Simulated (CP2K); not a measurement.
# Two attempts at C2H5BCl2 (BCl2Et)

Aim: energy and forces of C2H5BCl2 (BCl2Et) at IPEA1-xTB.

The results are computed with CP2K 2026.2.

### Step 1. Starting point

The species is C2H5BCl2 (10 atoms), meant as a singlet with charge 0. As SMILES, `CCB(Cl)Cl`. The shape is that of a GFN2-xTB optimisation. This is one conformer, not always the lowest.

Bond lengths: B1–Cl2 1.718 Å, B1–Cl3 1.717 Å, B1–C4 1.591 Å, C4–C5 1.541 Å, C4–H6 1.091 Å, C4–H7 1.092 Å, C5–H8 1.087 Å, C5–H9 1.087 Å, C5–H10 1.087 Å. Some angles: Cl2–B1–Cl3 118.2°, Cl2–B1–C4 120.7°, Cl3–B1–C4 121.0°, B1–C4–C5 111.0°, B1–C4–H6 111.4°, B1–C4–H7 111.1°, C5–C4–H6 108.0°, C5–C4–H7 107.8°, C4–C5–H8 110.0°, C4–C5–H9 110.5°.

### Step 2. Try one

molecule.xyz reads:

```xyz
10

B      0.600290     1.135030     0.574980
Cl     2.318110     1.154080     0.563010
Cl    -0.229420     2.636000     0.502200
C     -0.197510    -0.241830     0.586390
C     -0.375140    -0.788910    -0.843530
H     -1.188700    -0.123870     1.027610
H      0.331480    -0.998050     1.169490
H     -0.918050    -1.729740    -0.816770
H     -0.933210    -0.083870    -1.454300
H      0.592150    -0.958850    -1.309080
```

run.inp reads:

```
&global
   project run
   run_type SINGLE_POINT
   print_level MEDIUM
&end global

&force_eval
   method Quickstep
   &dft
      charge 0
      multiplicity 1
      &qs
         method XTB
         eps_default 1.0E-10
         &xtb
            gfn_type TBLITE
            &tblite
               method IPEA1
            &end tblite
            check_atomic_charges F
         &end xtb
      &end qs
      &poisson
         periodic NONE
         poisson_solver ANALYTIC
      &end poisson
      &scf
         scf_guess ATOMIC
         eps_scf 1.0E-06
         max_scf 150
         added_mos 8
         &diagonalization
            algorithm STANDARD
         &end diagonalization
         &mixing
            method DIRECT_P_MIXING
            alpha 0.4
         &end mixing
      &end scf
      &print
         &moments
            periodic F
            reference COM
            max_moment 1
         &end moments
         &mo ON
            energies T
            occupation_numbers T
            ndigits 6
            &each
               qs_scf 0
            &end each
            add_last NUMERIC
         &end mo
         &hirshfeld OFF
         &end hirshfeld
      &end print
   &end dft
   &subsys
      &cell
         abc [angstrom] 13.5 14.4 12.6
         periodic NONE
      &end cell
      &topology
         coord_file_name molecule.xyz
         coord_file_format XYZ
         &center_coordinates
         &end center_coordinates
      &end topology
   &end subsys
   &print
      &forces ON
      &end forces
   &end print
&end force_eval
```

The run is started by

```bash
$ OMP_NUM_THREADS=1 cp2k.psmp -i run.inp -o run.out
```

The program printed:

```text
*******************************************************************************
 *   ___                                                                       *
 *  /   \                                                                      *
 * [ABORT]                                                                     *
 *  \___/               invalid value for enumeration:SINGLE_POINT             *
 *    |                                                                        *
 *  O/|                                                                        *
 * /| |                                                                        *
 * / \                                     input/input_enumeration_types.F:215 *
 *******************************************************************************

 ===== Routine Calling Stack =====

            4 val_create_parsing
            3 section_vals_parse
            2 section_vals_parse
            1 read_input
```

Wall time 1 s (1 thread of Intel Xeon Platinum 8488C (Sapphire Rapids), shared host); peak memory 0.16 GiB.

### Step 3. What went wrong

The input was rejected.

The telling line is `\___/               invalid value for enumeration:SINGLE_POINT`. The fault: unknown run type.

### Step 4. Second attempt

molecule.xyz is that of step 2.

run.inp reads:

```
&FORCE_EVAL
    METHOD QS
    &DFT
        &QS
            METHOD XTB
            EPS_DEFAULT 1.0E-10
            &XTB
                GFN_TYPE TBLITE
                &TBLITE
                    METHOD IPEA1
                &END
                CHECK_ATOMIC_CHARGES F
            &END
        &END
        &POISSON
            PERIODIC NONE
            POISSON_SOLVER ANALYTIC
        &END
        &SCF
            SCF_GUESS ATOMIC
            EPS_SCF 1.0E-06
            MAX_SCF 150
            ADDED_MOS 8
            &DIAGONALIZATION
                ALGORITHM STANDARD
            &END
            &MIXING
                METHOD DIRECT_P_MIXING
                ALPHA 0.4
            &END
        &END
        &PRINT
            &MOMENTS
                PERIODIC F
                REFERENCE COM
                MAX_MOMENT 1
            &END
            &MO ON
                ENERGIES T
                OCCUPATION_NUMBERS T
                NDIGITS 6
                &EACH
                    QS_SCF 0
                &END
                ADD_LAST NUMERIC
            &END
            &HIRSHFELD OFF
            &END
        &END
    &END
    &SUBSYS
        &CELL
            ABC 13.5 14.4 12.6
            PERIODIC NONE
        &END
        &TOPOLOGY
            COORD_FILE_NAME molecule.xyz
            COORD_FILE_FORMAT XYZ
            &CENTER_COORDINATES
            &END
        &END
    &END
    &PRINT
        &FORCES ON
        &END
    &END
&END

&GLOBAL
    PROJECT_NAME run
    RUN_TYPE ENERGY_FORCE
    PRINT_LEVEL MEDIUM
&END
```

The run is started by

```bash
$ OMP_NUM_THREADS=1 cp2k.psmp -i run.inp > run.out 2>&1
```

The program printed:

```text
CP2K| version string:                                       CP2K version 2026.2
[...]
 GLOBAL| Method name                                                        CP2K
[...]
 GLOBAL| Run type                                                   ENERGY_FORCE
[...]
                             - Atoms:                                         10
[...]
                             - Spherical basis functions:                     43
[...]
 Number of electrons:                                                         30
[...]
  *** SCF run converged in    13 steps ***
[...]
  Fermi energy:                                                -0.30157783322592
[...]
 TB_DIPOLE| Moment [Debye]         -0.79997353      -1.42823005      -0.29412552
 TB_DIPOLE| Derivative [a.u.]       0.00000000       0.00000000       0.00000000
[...]
 ENERGY| Total FORCE_EVAL ( QS ) energy [hartree]            -18.067454051178625
 FORCES| Atomic forces [hartree/bohr]
 FORCES|   Atom     x               y               z               |f|
 FORCES|      1  5.20262899E-03  7.76322205E-03 -2.05304667E-03   9.56817462E-03
 FORCES|      2 -1.83386506E-02  4.19122572E-03 -8.23362015E-06   1.88115004E-02
 FORCES|      3  1.24392193E-02 -1.32802035E-02  7.24660269E-04   1.82105221E-02
 FORCES|      4  4.30989172E-03  7.31048456E-03 -1.64506924E-03   8.64433941E-03
 FORCES|      5  2.24670904E-03  4.42798738E-03  1.47137698E-03   5.17877630E-03
 FORCES|      6 -5.80304336E-03 -1.25030741E-03  1.78259170E-03   6.19808148E-03
 FORCES|      7  1.61841704E-03 -5.49722958E-03  2.53224306E-03   6.26506678E-03
 FORCES|      8 -2.67882447E-03 -4.47841856E-03  1.66782345E-03   5.47850056E-03
 FORCES|      9 -2.67409089E-03  2.24444668E-03 -2.51835737E-03   4.30469823E-03
 FORCES|     10  3.67774321E-03 -1.43120733E-03 -1.95398856E-03   4.40365994E-03
 FORCES| Sum     2.02962647E-16  8.91214186E-17  2.99239800E-17
 FORCES| Total atomic force                                       2.23678134E-16
[...]
```

It took 1.1 s on 1 thread of Intel Xeon Platinum 8488C (Sapphire Rapids), shared host; peak memory 0.19 GiB.

### Step 5. Results

Level: IPEA1-xTB.

```
                                 quantity         value
                             total energy  -18.06745 Eh
dipole moment (from atomic charges alone)        1.66 D
                              HOMO energy     -12.82 eV
                              LUMO energy      -7.31 eV
                            HOMO–LUMO gap       5.51 eV
                 largest force on an atom    0.967 eV/Å
```

**Reading.** The largest force is 0.97 eV/Å: the shape isn't a stationary point for this species at this level.
